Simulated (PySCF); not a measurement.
# C₇H₁₀Si: a tour of settings, part 2 of 2

PySCF 2.14.0. Atoms count from 0. Earlier steps stand in the parts before.

## Step 4: NMR shieldings: PW91/pcSseg-1

Job settings and geometry (Å):

```
{"job": {"kind": "nmr", "xc": "PW91", "basis": "pcSseg-1", "pop": true, "scf": {"aux": "def2-qzvpp-jkfit", "conv": 1e-08}}, "charge": 0, "multiplicity": 1}
C      1.736588     2.922264     0.587385
C      1.366015     1.784138     0.648375
C      0.929893     0.418872     0.663243
C      1.871851    -0.571998    -0.060997
C      0.839199    -1.393785    -0.853152
Si    -0.526176    -0.098824    -0.502873
C     -2.086517    -0.706555     0.346942
C     -3.311235    -0.336436     0.007761
H      2.062206     3.918685     0.556817
H      0.760446     0.113967     1.699427
H      2.538137    -0.032780    -0.733339
H      2.482922    -1.163593     0.620502
H      0.658371    -2.365663    -0.396751
H      1.125060    -1.570177    -1.886771
H     -0.804489     0.839946    -1.592197
H     -1.971534    -1.405387     1.167532
H     -4.190813    -0.701396     0.515703
H     -3.488685     0.355038    -0.799265
```

With the program's defaults for keys left out, this is: GIAO PW91/pcSseg-1 NMR shielding, non-relativistic, gas phase.

The program printed:

```text
final grid: 144104 points
cycle   1  E = -561.8194081214  dE =  7.705e-01  |g| = 7.320e-01  |ddm| = 4.126e+00
cycle   2  E = -561.6439252517  dE =  1.755e-01  |g| = 1.070e+00  |ddm| = 1.963e+00
cycle   3  E = -561.9606012430  dE = -3.167e-01  |g| = 1.739e-01  |ddm| = 1.329e+00
cycle   4  E = -561.9668070248  dE = -6.206e-03  |g| = 9.113e-02  |ddm| = 2.379e-01
cycle   5  E = -561.9686147643  dE = -1.808e-03  |g| = 4.170e-02  |ddm| = 9.337e-02
cycle   6  E = -561.9690375199  dE = -4.228e-04  |g| = 9.433e-03  |ddm| = 3.994e-02
cycle   7  E = -561.9690536006  dE = -1.608e-05  |g| = 5.531e-03  |ddm| = 1.201e-02
cycle   8  E = -561.9690617775  dE = -8.177e-06  |g| = 1.054e-03  |ddm| = 5.079e-03
cycle   9  E = -561.9690620773  dE = -2.998e-07  |g| = 2.192e-04  |ddm| = 1.396e-03
cycle  10  E = -561.9690620895  dE = -1.222e-08  |g| = 5.826e-05  |ddm| = 3.294e-04
cycle  11  E = -561.9690620904  dE = -8.415e-10  |g| = 2.274e-05  |ddm| = 1.088e-04
converged SCF energy = -561.9690620904

GIAO shielding tensors (ppm)
atom      isotropic    diamagn.    paramagn.     s11        s22        s33       span
  0 C      109.429     255.254    -145.825     44.428     51.341    232.519    188.091
  1 C       90.545     253.858    -163.313    -15.254     -7.338    294.229    309.483
  2 C      158.145     255.420     -97.275    136.861    167.767    169.809     32.948
  3 C      149.413     249.979    -100.566    131.272    144.130    172.837     41.564
  4 C      168.304     253.605     -85.300    148.400    167.014    189.500     41.100
  5 Si     329.427     881.696    -552.269    302.341    326.029    359.910     57.569
  6 C       37.338     260.279    -222.942    -74.465     26.945    159.533    233.999
  7 C       39.832     250.743    -210.911    -76.651     39.153    156.994    233.645
  8 H       30.090      34.918      -4.828     25.382     25.549     39.339     13.957
  9 H       28.850      30.557      -1.707     25.014     29.296     32.240      7.226
 10 H       29.330      31.086      -1.757     25.857     29.283     32.850      6.993
 11 H       28.914      29.836      -0.922     25.053     27.255     34.434      9.381
 12 H       30.172      31.257      -1.085     27.282     27.976     35.259      7.977
 13 H       30.135      30.383      -0.248     26.343     27.515     36.547     10.204
 14 H       26.527      30.297      -3.770     24.152     25.771     29.657      5.505
 15 H       25.064      31.651      -6.587     22.099     24.861     28.230      6.131
 16 H       25.251      27.261      -2.010     22.321     24.667     28.765      6.444
 17 H       25.446      30.775      -5.329     21.859     24.861     29.616      7.757
```

Run time: 38 s. Hardware: 1 thread of Arm Neoverse V1, shared host; peak memory 0.79 GiB.

Key values: δ C6 144.1, C7 141.6, C1 90.9, C0 72.0, H15 6.59, H16 6.40 ppm.

## Step 5: NMR shieldings: PBE0/MINI

Settings changed since step 4:

```diff
@@ -1,2 +1,2 @@
-{"job": {"kind": "nmr", "xc": "PW91", "basis": "pcSseg-1", "pop": true, "scf": {"aux": "def2-qzvpp-jkfit", "conv": 1e-08}}, "charge": 0, "multiplicity": 1}
+{"job": {"kind": "nmr", "xc": "PBE0", "basis": "MINI", "pop": true}, "charge": 0, "multiplicity": 1}
 C      1.736588     2.922264     0.587385
```

Level: GIAO PBE0/MINI NMR shielding, non-relativistic, gas phase.

The program printed:

```text
coarse grid: 15432 points
cycle   1  E = -557.8677959099  dE =  1.134e+00  |g| = 2.365e-01  |ddm| = 6.633e+00
cycle   2  E = -557.8766403212  dE = -8.844e-03  |g| = 2.036e-01  |ddm| = 9.234e-01
cycle   3  E = -557.8907331403  dE = -1.409e-02  |g| = 4.702e-02  |ddm| = 4.261e-01
cycle   4  E = -557.8913741951  dE = -6.411e-04  |g| = 1.905e-02  |ddm| = 9.301e-02
cycle   5  E = -557.8914802503  dE = -1.061e-04  |g| = 6.427e-03  |ddm| = 3.459e-02
cycle   6  E = -557.8914927442  dE = -1.249e-05  |g| = 2.211e-03  |ddm| = 1.210e-02
cycle   7  E = -557.8914942066  dE = -1.462e-06  |g| = 3.914e-04  |ddm| = 3.104e-03
final grid: 144104 points
cycle   8  E = -557.9035859313  dE = -1.677e-05  |g| = 3.365e-03  |ddm| = 2.150e-02
cycle   9  E = -557.9035874524  dE = -1.521e-06  |g| = 2.790e-03  |ddm| = 1.127e-02
cycle  10  E = -557.9035900075  dE = -2.555e-06  |g| = 5.752e-04  |ddm| = 5.310e-03
cycle  11  E = -557.9035900983  dE = -9.074e-08  |g| = 2.332e-04  |ddm| = 1.021e-03
cycle  12  E = -557.9035901148  dE = -1.650e-08  |g| = 3.876e-05  |ddm| = 3.601e-04
cycle  13  E = -557.9035901153  dE = -5.036e-10  |g| = 7.588e-06  |ddm| = 7.921e-05
converged SCF energy = -557.9035901153

GIAO shielding tensors (ppm)
atom      isotropic    diamagn.    paramagn.     s11        s22        s33       span
  0 C      159.940     261.475    -101.535    116.838    123.052    239.931    123.093
  1 C      162.420     258.570     -96.150     91.742     96.155    299.361    207.619
  2 C      205.116     230.639     -25.523    182.067    212.285    220.997     38.931
  3 C      194.720     235.805     -41.085    178.840    195.342    209.977     31.137
  4 C      211.519     237.292     -25.773    187.187    210.310    237.061     49.874
  5 Si     629.651     868.837    -239.186    575.031    635.114    678.808    103.777
  6 C      110.557     244.635    -134.078     28.096     90.081    213.496    185.400
  7 C       97.072     246.926    -149.853     13.141     84.572    193.505    180.363
  8 H       27.545      27.137       0.407     22.308     22.426     37.900     15.592
  9 H       28.002      24.553       3.449     23.051     26.832     34.123     11.072
 10 H       28.421      28.170       0.251     22.680     27.837     34.746     12.066
 11 H       28.406      28.553      -0.148     22.448     25.479     37.289     14.841
 12 H       28.845      26.807       2.038     24.114     25.897     36.523     12.409
 13 H       29.079      27.904       1.175     23.613     25.220     38.405     14.793
 14 H       26.692      27.185      -0.493     22.968     25.445     31.665      8.697
 15 H       23.909      26.649      -2.741     21.293     23.263     27.170      5.877
 16 H       23.533      27.798      -4.265     20.035     22.707     27.857      7.821
 17 H       24.190      26.670      -2.480     20.214     23.172     29.185      8.970
```

It took 6.2 s on 1 thread of Arm Neoverse V1, shared host.

Key values: δ C7 129.7, C6 116.2, C0 66.8, C1 64.3, H16 7.19, H15 6.81 ppm.

## Step 6: NMR shieldings: wB97X-D/pcSseg-1

Settings changed since step 5:

```diff
@@ -1,2 +1,2 @@
-{"job": {"kind": "nmr", "xc": "PBE0", "basis": "MINI", "pop": true}, "charge": 0, "multiplicity": 1}
+{"job": {"kind": "nmr", "xc": "wB97X-D", "basis": "pcSseg-1", "pop": false, "scf": {"guess": "random", "max_cycle": 87}}, "charge": 0, "multiplicity": 1}
 C      1.736588     2.922264     0.587385
```

Method: GIAO wB97X-D/pcSseg-1 NMR shielding, non-relativistic, gas phase.

The program printed:

```text
start from random orthonormal orbitals
final grid: 144104 points
cycle   1  E = -450.1909174761  dE = -3.333e+02  |g| = 2.492e+01  |ddm| = 1.143e+03
cycle   2  E = -346.2617586436  dE =  1.039e+02  |g| = 1.608e+01  |ddm| = 1.878e+02
cycle   3  E = -456.3570317604  dE = -1.101e+02  |g| = 1.733e+01  |ddm| = 1.876e+02
cycle   4  E = -527.1618314071  dE = -7.080e+01  |g| = 1.025e+01  |ddm| = 1.609e+01
cycle   5  E = -546.2405039769  dE = -1.908e+01  |g| = 6.244e+00  |ddm| = 1.611e+01
cycle   6  E = -543.7859702498  dE =  2.455e+00  |g| = 7.051e+00  |ddm| = 2.230e+01
cycle   7  E = -554.3505246954  dE = -1.056e+01  |g| = 3.769e+00  |ddm| = 1.960e+01
cycle   8  E = -547.5466969315  dE =  6.804e+00  |g| = 5.213e+00  |ddm| = 1.927e+01
cycle   9  E = -561.9553305132  dE = -1.441e+01  |g| = 4.043e-01  |ddm| = 1.714e+01
cycle  10  E = -561.9842197296  dE = -2.889e-02  |g| = 2.498e-01  |ddm| = 8.252e-01
cycle  11  E = -561.9982419793  dE = -1.402e-02  |g| = 1.093e-01  |ddm| = 2.443e-01
cycle  12  E = -562.0013357921  dE = -3.094e-03  |g| = 5.472e-02  |ddm| = 1.399e-01
cycle  13  E = -562.0021457338  dE = -8.099e-04  |g| = 2.570e-02  |ddm| = 8.422e-02
cycle  14  E = -562.0023792397  dE = -2.335e-04  |g| = 7.675e-03  |ddm| = 3.937e-02
cycle  15  E = -562.0023955276  dE = -1.629e-05  |g| = 3.053e-03  |ddm| = 1.176e-02
cycle  16  E = -562.0023983504  dE = -2.823e-06  |g| = 9.054e-04  |ddm| = 3.793e-03
cycle  17  E = -562.0023986380  dE = -2.876e-07  |g| = 2.761e-04  |ddm| = 1.799e-03
cycle  18  E = -562.0023986770  dE = -3.899e-08  |g| = 9.643e-05  |ddm| = 6.792e-04
cycle  19  E = -562.0023986821  dE = -5.029e-09  |g| = 2.712e-05  |ddm| = 2.364e-04
cycle  20  E = -562.0023986825  dE = -4.243e-10  |g| = 1.529e-05  |ddm| = 6.958e-05
converged SCF energy = -562.0023986825

GIAO shielding tensors (ppm)
atom      isotropic    diamagn.    paramagn.     s11        s22        s33       span
  0 C      111.043     258.598    -147.555     43.990     51.352    237.788    193.799
  1 C       95.167     256.984    -161.818    -11.253     -4.641    301.395    312.648
  2 C      167.633     254.783     -87.150    146.219    176.185    180.495     34.276
  3 C      158.319     250.327     -92.007    141.199    154.059    179.700     38.500
  4 C      174.927     255.093     -80.166    154.296    175.365    195.120     40.824
  5 Si     350.435     880.389    -529.954    325.939    346.787    378.579     52.640
  6 C       43.803     262.408    -218.605    -75.897     36.867    170.438    246.335
  7 C       41.396     251.514    -210.118    -85.984     46.330    163.843    249.827
  8 H       30.131      34.219      -4.088     25.189     25.335     39.869     14.680
  9 H       29.366      30.636      -1.270     25.341     29.455     33.303      7.962
 10 H       29.683      31.216      -1.533     25.953     29.316     33.780      7.827
 11 H       29.252      30.223      -0.971     25.171     27.376     35.211     10.040
 12 H       30.470      31.688      -1.217     27.342     28.026     36.043      8.701
 13 H       30.445      30.797      -0.352     26.381     27.610     37.345     10.964
 14 H       26.812      30.295      -3.483     24.192     26.006     30.237      6.044
 15 H       25.339      31.946      -6.608     22.627     24.825     28.564      5.937
 16 H       25.385      27.328      -1.943     22.189     24.682     29.283      7.095
 17 H       25.559      30.612      -5.053     21.723     24.880     30.072      8.349
```

It took 49 s on 1 thread of Arm Neoverse V1, shared host; peak memory 1 GiB.

Despite a poor start guess, the SCF converged in 20 cycles.

Key values: δ C7 145.7, C6 143.3, C1 91.9, C0 76.0, H15 6.49, H16 6.45 ppm.

## Step 7: Run by run: NMR shifts

Shifts (ppm) of some atoms, chosen among heavy atoms and hydrogens apart, with basis size and wall time:

| run | C7 | C6 | C1 | C0 | H14 | H8 | Si5 | functions | time |
| --- | --- | --- | --- | --- | --- | --- | --- | --- | --- |
| PBE0/pcSseg-1 | 144.5 | 144.0 | 91.8 | 75.5 | 5.07 | 1.69 | 0.1 | 193 | 30 s |
| PW91/pcSseg-1 | 141.6 | 144.1 | 90.9 | 72.0 | 5.13 | 1.56 | -1.6 | 193 | 38 s |
| PBE0/MINI | 129.7 | 116.2 | 64.3 | 66.8 | 4.03 | 3.18 | -13.9 | 54 | 6.2 s |
| wB97X-D/pcSseg-1 | 145.7 | 143.3 | 91.9 | 76.0 | 5.02 | 1.70 | 0.2 | 193 | 49 s |

## Step 8: Summary of results

This closing draws on all 2 parts.

```
                               quantity                                                           value
 13C shifts against TMS (PBE0/pcSseg-1)                  144.5, 144.0, 91.8, 75.5, 29.6, 20.9, 12.5 ppm
  1H shifts against TMS (PBE0/pcSseg-1)  6.58, 6.47, 6.28, 5.07, 2.65, 2.64, 2.24, 1.69, 1.45, 1.43 ppm
29Si shifts against TMS (PBE0/pcSseg-1)                                                         0.1 ppm
        lowest singlet (PBE0/def2-SVPD)                                     5.23 eV (237 nm), f = 0.096
                         lowest triplet                                                         4.17 eV
               range of the shift of C6                                              116.2 to 144.1 ppm
          property runs in this session                 5, of which 0 failed and 1 gave unsound results
```

In words: Single values in the summary come from the first run of each kind that ended normally (PBE0/pcSseg-1; PBE0/def2-SVPD), which need not be the best level. C7 (terminal =CH2 carbon) lies farthest downfield among carbon, at 144.5 ppm; the olefinic region. The most deshielded hydrogen is H15 (hydrogen on an alkene CH), at 6.58 ppm: olefinic region. At PBE0/pcSseg-1: The largest span, 310 ppm, is at C1, where the paramagnetic term is -160 ppm. The lowest singlet, at 5.23 eV, is HOMO→LUMO 0.95 and is bright. The lowest triplet lies 1.06 eV below the lowest singlet (triplets in Tamm-Dancoff, singlets in full TDDFT). Across the 4 runs the shift of C6 moves most, between 116.2 (PBE0/MINI) and 144.1 ppm (PW91/pcSseg-1). A minimal basis is unusable for shieldings, so that end is no result.
